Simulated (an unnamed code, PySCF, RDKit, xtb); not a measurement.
**Isomers of CH3Cl2Pb−, a sample narrowed down**

Which of a sample of isomers of CH3Cl2Pb− (charge -1) is the most stable in the gas at 298.15 K, and what are its properties? The sample is small against all isomers, and the most stable one of this formula need not be in it. One structure proposed beforehand is put among the starts (marked given), to see whether the search confirms or beats it.

The funnel: GFN2-xTB relaxations, single points with a density functional, relaxations at B3LYP-D3(BJ)/def2-SVPD, harmonic vibrations (at GFN2-xTB), and a last energy at a higher level. All values are calculated.

5 further runs of the same task are left out: 1 that didn't finish, 4 set aside as unsound or not needed.

## (1) Possible bonding patterns

Isomers were drawn by moving bonds and hydrogen atoms under normal valences; this is a sample, not all of them. O–O, O–halogen and N–halogen bonds and N–N–N chains are not drawn. That gives 1 candidate.

```csv
label,SMILES,spin
c322,[CH3][Pb-]([Cl])[Cl],singlet
```

Candidates are built by distance geometry, with a force field where one applies, in up to four conformers (letters a to d). 4 starts with atoms placed at random are added, to find patterns that the rules miss. 12 more come from a given structure, shaken or with two atoms exchanged.

## (2) Cheap relaxation of all starts

All 18 starts are relaxed the same way. One of them, c350 (given structure with two atoms exchanged), in full:

Contents of start.xyz:

```xyz
7
c350
C     -1.033460    -0.001700    -0.010310
Cl     2.046150    -2.096670     0.289000
Cl     1.161720     0.001720    -0.982990
Pb     2.035410     2.105320     0.288230
H     -1.782520    -0.144760    -0.789970
H     -1.261030     0.933400     0.491200
H     -1.166290    -0.797300     0.714840
```

On the command line:

```
$ xtb start.xyz --gfn 2 --opt --chrg -1
```

The log of the run, shortened:

```text
* xtb version 6.7.1
[...]
          :  # basis functions                  31          :
[...]
          :  # electrons                        26          :
[...]
          :  Hamiltonian                  GFN2-xTB          :
[...]
          :  net charge                         -1          :
          :  unpaired electrons                  0          :
[...]
   *** convergence criteria satisfied after 33 iterations ***
[...]
   *** GEOMETRY OPTIMIZATION CONVERGED AFTER 24 ITERATIONS ***
[...]
   *** convergence criteria satisfied after 5 iterations ***
[...]
         ::                     SUMMARY                     ::
         :::::::::::::::::::::::::::::::::::::::::::::::::::::
         :: total energy             -15.289894695835 Eh    ::
         :: gradient norm              0.000893537662 Eh/a0 ::
         :: HOMO-LUMO gap              0.492060170269 eV    ::
         ::.................................................::
         :: SCC energy               -15.346929733713 Eh    ::
         :: -> isotropic ES            0.134052531450 Eh    ::
         :: -> anisotropic ES          0.001737138233 Eh    ::
         :: -> anisotropic XC          0.001713003329 Eh    ::
         :: -> dispersion             -0.004915134940 Eh    ::
         :: repulsion energy           0.057035037879 Eh    ::
         :: add. restraining           0.000000000000 Eh    ::
         :: total charge              -1.000000000000 e     ::
         :::::::::::::::::::::::::::::::::::::::::::::::::::::
[...]
        13        1.9999           -0.1320989              -3.5946 (HOMO)
        14        0.0001           -0.1140160              -3.1025 (LUMO)
[...]
     #   Z          covCN         q      C6AA      α(0)
     1   6          2.951    -0.167    32.348     9.329
     2  17          0.793    -0.657   121.489    16.861
     3  17          0.999    -0.457   114.218    16.350
     4  82          1.619     0.376   437.786    43.813
     5   1          0.926    -0.032     3.682     3.001
     6   1          0.926    -0.035     3.737     3.023
     7   1          0.926    -0.027     3.577     2.958
[...]
     #   Z sym  total        # sym  WBO       # sym  WBO       # sym  WBO
 ---------------------------------------------------------------------------
     1   6      3.887 --     7      0.996     6      0.996     5      0.995
                             4      0.724     3      0.176
     2  17      0.577 --     4      0.553
     3  17      0.967 --     4      0.767     1      0.176
     4  82      2.051 --     3      0.767     1      0.724     2      0.553
     5   1      0.999 --     1      0.995
     6   1      0.999 --     1      0.996
     7   1      0.999 --     1      0.996
 ---------------------------------------------------------------------------
[...]
molecular dipole:
                 x           y           z       tot (Debye)
 q only:       -2.579       2.122       0.380
   full:       -2.932       2.139       0.618       9.357
molecular quadrupole (traceless):
[...]
          | TOTAL ENERGY              -15.289894695835 Eh   |
          | GRADIENT NORM               0.000893537662 Eh/α |
          | HOMO-LUMO GAP               0.492060170269 eV   |
           -------------------------------------------------
[...]
```

## (3) The minima found

16 of the 18 relaxations converged; 8 ended on a minimum already found. 8 distinct structures remain:

```csv
label,start,SMILES after,spin,energy (kcal/mol),note
c714,altered,[CH3][Pb-]([Cl])[Cl],singlet,0.0,
c605,random,[Cl][CH2][PbH][Cl] ‡,singlet,30.6,
c376,altered,[CH3][Pb-]([Cl])[Cl],triplet,71.9,
c350,altered,[CH3].[Cl][Pb][Cl] ‡,singlet,72.4,fell apart
c888,altered,Cl[C-](Cl)[PbH3],singlet,115.7,
c371,altered,[Cl][Pb]1[CH][Cl]1.[H][H] ‡,singlet,115.7,fell apart
c232,altered,[Cl][CH][PbH2][Cl] ‡,triplet,118.9,
c723,random,[Cl][C][PbH][Cl].[H][H] ‡,singlet,140.3,fell apart
```

‡ marks the bonded skeleton alone, with all bonds drawn single: no Lewis structure was assigned that passes a check against the bond lengths.

GFN2-xTB has no spin polarisation, so it can't rank spin states and is rough for open shells.

## (4) Screening with a density functional

A choice of the minima (the low ones first, few conformers of a pattern, up to a cap) and the lowest that fell apart get a single point at r2SCAN-D4/def2-SVPD on the tight-binding geometry. The lowest singlets are also tried as triplets at the same geometry (label ending in t). The first, c714:

Contents of input.yaml:

```yaml
crystal:
  periodic: [false, false, false]
  atoms:
    - {symbol: C, position_ang: [-1.116666, -0.072024, -0.173658]}
    - {symbol: Cl, position_ang: [1.999997, -2.105556, 0.151112]}
    - {symbol: Cl, position_ang: [1.894379, 2.093212, 0.269437]}
    - {symbol: Pb, position_ang: [1.103570, 0.009217, -1.085128]}
    - {symbol: H, position_ang: [-1.846559, -0.106209, -0.983495]}
    - {symbol: H, position_ang: [-1.345479, 0.798444, 0.432453]}
    - {symbol: H, position_ang: [-1.278654, -0.948345, 0.445108]}
basis:
  gaussian: {orbitals: def2-SVPD}
total_charge: -1
hamiltonian: {xc: {name: r2SCAN}, dispersion: d4}
scf: {lower_state_search: off}
```

On the command line:

```
$ dft run input.yaml --threads 2 --pin off --max-ram 5220MiB --events-out events.jsonl --progress --plain --runs-dir runs
```

The log of the run, shortened:

```text
Warning: RAYON_NUM_THREADS=2 ignored (pool sized by the plan → 2); use --threads N
Functional definition: r2SCAN
  name "r2SCAN"
[...]
1256 factors; their error is unknown
[...]
mean field -31376.62982595 eV, -1153.0698782599 hartree, gradient 5.9e-6 eV, S^2 0.000000; 0 other end points of the search recorded, 0 dependent functions left out
reference -31376.62984093 eV, -1153.0698788105 hartree; 33, 33 occupied and 97, 97 virtual orbitals, 1256 factors
Total energy: -31376.67797552 eV, -1153.0716477240 hartree
Checks for a lower state left out: stability, starts, cluster_reference, orbital_swaps, neighbouring_geometries, increment
```

Run time: 3 s. Hardware: 2 threads of Arm Neoverse V1, shared host; peak memory 0.17 GiB.

Relative energies in kcal/mol, each column from its lowest structure that stays in one piece:

```csv
label,SMILES,spin,GFN2-xTB,r2SCAN-D4/def2-SVPD
c714,[CH3][Pb-]([Cl])[Cl],singlet,0.0,0.0
c376,[CH3][Pb-]([Cl])[Cl],triplet,71.9,48.7
c605,[Cl][CH2][PbH][Cl] ‡,singlet,30.6,54.9
c350,[CH3].[Cl][Pb][Cl] ‡,singlet,72.4,69.6
c605t,[Cl][CH2][PbH][Cl] ‡,triplet,–,131.8
c888,Cl[C-](Cl)[PbH3],singlet,115.7,168.5
c888t,Cl[C-](Cl)[PbH3],triplet,–,198.1
```

‡ marks the bonded skeleton alone, with all bonds drawn single: no Lewis structure was assigned that passes a check against the bond lengths.

## (5) Relaxing the best candidates

3 candidates are relaxed at B3LYP-D3(BJ)/def2-SVPD (chosen among the lowest in one piece, with other spins of them). The first, c714:

Edit input.yaml of step 4 so:

```diff
@@ -11,5 +11,11 @@
 basis:
-  gaussian: {orbitals: def2-SVPD}
+  gaussian:
+    orbitals: def2-SVPD
 total_charge: -1
-hamiltonian: {xc: {name: r2SCAN}, dispersion: d4}
-scf: {lower_state_search: off}
+hamiltonian:
+  xc: {name: B3LYP}
+  dispersion: d3bj
+scf:
+  lower_state_search: "off"
+relax:
+  f_tol: 0.006
```

On the command line:

```
$ dft run input.yaml --threads 2 --pin off --max-ram 5220MiB --events-out events.jsonl --progress --plain --runs-dir runs
```

The log of the run, shortened:

```text
Warning: RAYON_NUM_THREADS=2 ignored (pool sized by the plan → 2); use --threads N
[...]
Functional definition: B3LYP
  name "B3LYP"
[...]
1454 factors; integrals over basis functions are off by at most 1.3e-4 eV
[...]
mean field -31379.23582839 eV, -1153.1656470832 hartree, gradient 3.0e-6 eV, S^2 0.000000; 0 other end points of the search recorded, 0 dependent functions left out
[...]
reference -31379.23609145 eV, -1153.1656567507 hartree; 33, 33 occupied and 97, 97 virtual orbitals, 1454 factors
relax step   1: F+E_penalty+E_count = -31379.58087187 eV  Δ(F+E_penalty+E_count) = +0.000e0 eV  max|allowed force component| = 6.796e-1 eV/Å  Δτ_max = 0.0000 Å  (15 SCF iters, accepted)
[...]
relax step   7: F+E_penalty+E_count = -31379.66613277 eV  Δ(F+E_penalty+E_count) = -1.208e-4 eV  max|allowed force component| = 2.625e-3 eV/Å  Δτ_max = 0.0187 Å  (20 SCF iters, accepted)
[...]
relax step  27: F+E_penalty+E_count = -31379.68476078 eV  Δ(F+E_penalty+E_count) = -1.334e-5 eV  max|allowed force component| = 3.345e-3 eV/Å  Δτ_max = 0.0090 Å  (20 SCF iters, accepted)
Total energy: -31379.68502392 eV, -1153.1821547148 hartree
Atom 0 at    -1.079052    -0.006988    -0.191933 Å, force    -0.002096    -0.001724     0.001942 eV/Å
Atom 1 at     1.771870    -2.245838    -0.264487 Å, force    -0.000619    -0.000509     0.000349 eV/Å
Atom 2 at     1.878883     1.861114     0.757875 Å, force    -0.000547    -0.000223     0.000085 eV/Å
Atom 3 at     1.057647     0.177767    -1.160108 Å, force     0.000528     0.001229    -0.001115 eV/Å
Atom 4 at    -1.662780    -0.793648    -0.696262 Å, force     0.001973     0.003144     0.002054 eV/Å
Atom 5 at    -1.613073     0.954688    -0.253596 Å, force     0.001458    -0.003104     0.000031 eV/Å
Atom 6 at    -0.942907    -0.278355     0.864339 Å, force    -0.000697     0.001186    -0.003345 eV/Å
Dipole moment:    -0.459310     0.284726    -1.096489 e Å
Checks for a lower state left out: stability, starts, cluster_reference, orbital_swaps, neighbouring_geometries, increment
```

It took 93 s on 2 threads of Arm Neoverse V1, shared host; peak memory 0.34 GiB.

Energy change by step (eV): 0.0000, -0.0780, -0.0820, -0.0849, -0.0851, -0.0851, -0.0853, -0.0854, -0.0818, -0.0855, -0.0861, -0.0846, -0.0876, -0.0891, -0.0887, -0.0907, -0.0917, -0.0936, -0.0956, -0.0980, -0.1007, -0.1024, -0.1030, -0.1033, -0.1038, -0.1039, -0.1039.

After the run. Bond lengths: C1–Pb4 2.353 Å, Cl2–Pb4 2.681 Å, Cl3–Pb4 2.681 Å, C1–H5 1.102 Å, C1–H6 1.102 Å, C1–H7 1.099 Å. Angles: C1–Pb4–Cl2 91.9°, C1–Pb4–Cl3 91.9°, Cl2–Pb4–Cl3 104.3°, Pb4–C1–H5 110.4°, Pb4–C1–H6 110.4°, Pb4–C1–H7 107.6°, H5–C1–H6 109.9°, H5–C1–H7 109.2°, H6–C1–H7 109.2°.

## (6) Ranking at B3LYP-D3(BJ)/def2-SVPD

```csv
label,spin,r2SCAN-D4/def2-SVPD (kcal/mol),"B3LYP-D3(BJ)/def2-SVPD, relaxed (kcal/mol)",time,note
c714,singlet,0.0,0.0,93 s,
c376,triplet,48.7,49.3,3.9 min,fell apart ([CH3].[Cl][Pb][Cl] ‡)
c605,singlet,54.9,55.0,35 s,
```

‡ marks the bonded skeleton alone, with all bonds drawn single: no Lewis structure was assigned that passes a check against the bond lengths.

c714: Bond lengths: C1–Pb4 2.353 Å, Cl2–Pb4 2.681 Å, Cl3–Pb4 2.681 Å, C1–H5 1.102 Å, C1–H6 1.102 Å, C1–H7 1.099 Å. Angles: C1–Pb4–Cl2 91.9°, C1–Pb4–Cl3 91.9°, Cl2–Pb4–Cl3 104.3°, Pb4–C1–H5 110.4°, Pb4–C1–H6 110.4°, Pb4–C1–H7 107.6°, H5–C1–H6 109.9°, H5–C1–H7 109.2°, H6–C1–H7 109.2°.

c376: Bond lengths: Cl2–Pb4 2.693 Å, Cl3–Pb4 2.700 Å, C1–H5 1.089 Å, C1–H6 1.090 Å, C1–H7 1.089 Å. Angles: Cl2–Pb4–Cl3 104.1°, H5–C1–H6 120.2°, H5–C1–H7 119.5°, H6–C1–H7 120.2°.

c605: Bond lengths: C1–Cl2 1.853 Å, C1–Pb4 2.396 Å, Cl3–Pb4 2.708 Å, Pb4–H5 1.899 Å, C1–H6 1.097 Å, C1–H7 1.096 Å. Angles: Cl2–C1–Pb4 110.8°, C1–Pb4–Cl3 89.3°, Cl2–C1–H6 105.3°, Cl2–C1–H7 105.5°, Pb4–C1–H6 112.0°, Pb4–C1–H7 113.2°, C1–Pb4–H5 90.9°, Cl3–Pb4–H5 94.2°, H6–C1–H7 109.6°.

## (7) Harmonic analysis of the finalists

The lowest few in one piece go on as finalists (c376 drops out). In this search the thermal terms come from GFN2-xTB at its own nearest minimum. The first, c714:

Contents of start.xyz:

```xyz
7
c714
C     -1.079052    -0.006988    -0.191933
Cl     1.771870    -2.245838    -0.264487
Cl     1.878883     1.861114     0.757875
Pb     1.057647     0.177767    -1.160108
H     -1.662780    -0.793648    -0.696262
H     -1.613073     0.954688    -0.253596
H     -0.942907    -0.278355     0.864339
```

On the command line:

```
$ xtb start.xyz --gfn 2 --ohess tight --chrg -1
```

The log of the run, shortened:

```text
* xtb version 6.7.1
[...]
          :  # basis functions                  31          :
[...]
          :  # electrons                        26          :
[...]
          :  Hamiltonian                  GFN2-xTB          :
[...]
          :  net charge                         -1          :
          :  unpaired electrons                  0          :
[...]
   *** convergence criteria satisfied after 12 iterations ***
[...]
   *** GEOMETRY OPTIMIZATION CONVERGED AFTER 12 ITERATIONS ***
[...]
   *** convergence criteria satisfied after 3 iterations ***
[...]
         ::                     SUMMARY                     ::
         :::::::::::::::::::::::::::::::::::::::::::::::::::::
         :: total energy             -15.405130189279 Eh    ::
         :: gradient norm              0.000396909409 Eh/a0 ::
         :: HOMO-LUMO gap              5.053811964536 eV    ::
         ::.................................................::
         :: SCC energy               -15.458134536392 Eh    ::
         :: -> isotropic ES            0.142770897898 Eh    ::
         :: -> anisotropic ES          0.001170325539 Eh    ::
         :: -> anisotropic XC          0.000319948899 Eh    ::
         :: -> dispersion             -0.005548562754 Eh    ::
         :: repulsion energy           0.053004347113 Eh    ::
         :: add. restraining           0.000000000000 Eh    ::
         :: total charge              -1.000000000000 e     ::
         :::::::::::::::::::::::::::::::::::::::::::::::::::::
[...]
        13        2.0000           -0.2171969              -5.9102 (HOMO)
        14                         -0.0314728              -0.8564 (LUMO)
[...]
     #   Z          covCN         q      C6AA      α(0)
     1   6          3.630    -0.211    25.174     7.224
     2  17          0.811    -0.626   120.313    16.780
     3  17          0.811    -0.626   120.316    16.780
     4  82          2.478     0.498   461.232    42.764
     5   1          0.925    -0.020     3.428     2.895
     6   1          0.925    -0.020     3.425     2.894
     7   1          0.925     0.004     2.982     2.700
[...]
          | TOTAL ENERGY              -15.405130189281 Eh   |
          | TOTAL ENTHALPY            -15.361439125754 Eh   |
          | TOTAL FREE ENERGY         -15.403501549899 Eh   |
          | GRADIENT NORM               0.000396888022 Eh/α |
[...]
```

## (8) Thermal terms of the finalists

As xtb prints them, at 298.15 K, with its own treatment of low modes:

```csv
label,SMILES,spin,lowest mode (cm⁻¹),zero-point (kcal/mol),G − E (kcal/mol)
c714,[CH3][Pb-]([Cl])[Cl],singlet,21i,22.6,1.0
c605,[Cl][CH2][PbH][Cl] ‡,singlet,33,20.2,-1.4
```

‡ marks the bonded skeleton alone, with all bonds drawn single: no Lewis structure was assigned that passes a check against the bond lengths.

c714 keeps an imaginary mode, a small one that points to a nearly free motion; the harmonic terms are rough for it.

## (9) The final energy

Each finalist gets a single point at CCSD(T)/def2-SVPD + MP2/def2-TZVPPD - MP2/def2-SVPD.

c714, CCSD(T)/def2-SVPD:

Contents of input.yaml:

```yaml
crystal:
  periodic: [false, false, false]
  atoms:
    - {symbol: C, position_ang: [-1.079052, -0.006988, -0.191933]}
    - {symbol: Cl, position_ang: [1.771870, -2.245838, -0.264487]}
    - {symbol: Cl, position_ang: [1.878883, 1.861114, 0.757875]}
    - {symbol: Pb, position_ang: [1.057647, 0.177767, -1.160108]}
    - {symbol: H, position_ang: [-1.662780, -0.793648, -0.696262]}
    - {symbol: H, position_ang: [-1.613073, 0.954688, -0.253596]}
    - {symbol: H, position_ang: [-0.942907, -0.278355, 0.864339]}
basis:
  gaussian: {orbitals: def2-SVPD}
total_charge: -1
correlation: {method: ccsd_t, frozen_orbitals: {Cl: 5, C: 1, H: 0, Pb: 4}}
```

On the command line:

```
$ dft run input.yaml --threads 2 --pin off --max-ram 5220MiB --events-out events.jsonl --progress --plain --runs-dir runs
```

The log of the run, shortened:

```text
Warning: RAYON_NUM_THREADS=2 ignored (pool sized by the plan → 2); use --threads N
Functional definition: HF
  name "HF"
[...]
1350 factors; integrals over basis functions are off by at most 1.3e-3 eV
[...]
mean field -31301.37598613 eV, -1150.3043506558 hartree, gradient 5.9e-6 eV, S^2 0.000000; 0 other end points of the search recorded, 0 dependent functions left out
15 core orbitals not correlated: weight in the atoms' cores, before any rotation towards them, 1.000 or more for the frozen orbitals, at most 0.000 for the correlated occupied ones
reference -31301.37598613 eV, -1150.3043506558 hartree; 18, 18 occupied and 97, 97 virtual orbitals, 1350 factors
second order -15.43034262 eV of doubles, -0.00000000 eV of singles
cycle   1  -16.22482353 eV  change   -7.9e-1 eV  update   9.5e-2
[...]
cycle  10  -16.66168721 eV  change    2.2e-5 eV  update   2.0e-5
perturbative correction -0.54951724 eV, -0.0201943861 hartree
Total energy: -31318.58719058 eV, -1150.9368507531 hartree
```

It took 26 s on 2 threads of Arm Neoverse V1, shared host; peak memory 0.82 GiB.

## (10) c714 at MP2/def2-TZVPPD

Edit input.yaml of step 9 so:

```diff
@@ -1 +1,4 @@
+basis:
+  gaussian:
+    orbitals: def2-TZVPPD.json
 crystal:
@@ -10,5 +13,5 @@
     - {symbol: H, position_ang: [-0.942907, -0.278355, 0.864339]}
-basis:
-  gaussian: {orbitals: def2-SVPD}
 total_charge: -1
-correlation: {method: ccsd_t, frozen_orbitals: {Cl: 5, C: 1, H: 0, Pb: 4}}
+correlation:
+  method: mp2
+  frozen_orbitals: {Cl: 5, C: 1, H: 0, Pb: 4}
```

The basis set def2-TZVPPD is read from a file made from the Basis Set Exchange's data (not shown).

On the command line:

```
$ dft run input.yaml --threads 2 --pin off --max-ram 5220MiB --events-out events.jsonl --progress --plain --runs-dir runs
```

The log of the run:

```text
Warning: RAYON_NUM_THREADS=2 ignored (pool sized by the plan → 2); use --threads N
[... 2 set-up lines as earlier in the session ...]
  exchange = exact_x
  correlation = 0
1630 factors; integrals over basis functions are off by at most 6.1e-4 eV
mean field evaluation 1: about -31308.9342 eV, gradient 2.3e1 eV
mean field evaluation 2: about -31308.9511 eV, gradient 2.3e1 eV
mean field evaluation 4: about -31310.6843 eV, gradient 2.7e0 eV
mean field evaluation 8: about -31310.7269 eV, gradient 3.4e-1 eV
mean field -31310.72788899 eV, -1150.6480267467 hartree, gradient 5.4e-6 eV, S^2 0.000000; 0 other end points of the search recorded, 0 dependent functions left out
15 core orbitals not correlated: weight in the atoms' cores, before any rotation towards them, 1.000 or more for the frozen orbitals, at most 0.000 for the correlated occupied ones
reference -31310.72788899 eV, -1150.6480267467 hartree; 18, 18 occupied and 213, 213 virtual orbitals, 1630 factors
second order -26.83102080 eV of doubles, -0.00000000 eV of singles
Total energy: -31337.55890979 eV, -1151.6340485746 hartree
```

Run time: 7.8 s. Hardware: 2 threads of Arm Neoverse V1, shared host; peak memory 0.68 GiB.

## (11) c605 at CCSD(T)/def2-SVPD

Contents of input.yaml:

```yaml
basis:
  gaussian: {orbitals: def2-SVPD}
crystal:
  periodic: [false, false, false]
  atoms:
    - symbol: C
      position_ang: [0.369452, -0.780545, -0.741887]
    - symbol: Cl
      position_ang: [1.132476, -0.525265, -2.410674]
    - symbol: Cl
      position_ang: [-1.498598, -0.079156, 2.247488]
    - symbol: Pb
      position_ang: [-0.584613, 1.258361, 0.077612]
    - symbol: H
      position_ang: [1.063436, 1.735087, 0.892903]
    - symbol: H
      position_ang: [-0.389180, -1.559616, -0.886749]
    - symbol: H
      position_ang: [1.175008, -1.165267, -0.106474]
total_charge: -1
correlation: {method: ccsd_t, frozen_orbitals: {Cl: 5, C: 1, H: 0, Pb: 4}}
```

On the command line:

```
$ dft run input.yaml --threads 2 --pin off --max-ram 5220MiB --events-out events.jsonl --progress --plain --runs-dir runs
```

The log of the run, shortened:

```text
Warning: RAYON_NUM_THREADS=2 ignored (pool sized by the plan → 2); use --threads N
[... 2 set-up lines as earlier in the session ...]
[...]
1351 factors; integrals over basis functions are off by at most 1.1e-3 eV
[...]
mean field -31298.86416289 eV, -1150.2120428540 hartree, gradient 6.3e-6 eV, S^2 0.000000; 0 other end points of the search recorded, 0 dependent functions left out
15 core orbitals not correlated: weight in the atoms' cores, before any rotation towards them, 1.000 or more for the frozen orbitals, at most 0.000 for the correlated occupied ones
reference -31298.86416289 eV, -1150.2120428540 hartree; 18, 18 occupied and 97, 97 virtual orbitals, 1351 factors
second order -15.45421606 eV of doubles, -0.00000000 eV of singles
cycle   1  -16.27092535 eV  change   -8.2e-1 eV  update   1.0e-1
[...]
cycle   9  -16.77610503 eV  change   -6.3e-6 eV  update   4.3e-5
perturbative correction -0.57236738 eV, -0.0210341133 hartree
Total energy: -31316.21263530 eV, -1150.8495874560 hartree
```

Wall time 26 s (2 threads of Arm Neoverse V1, shared host); peak memory 0.82 GiB.

(Continued in part 2 of 2.)
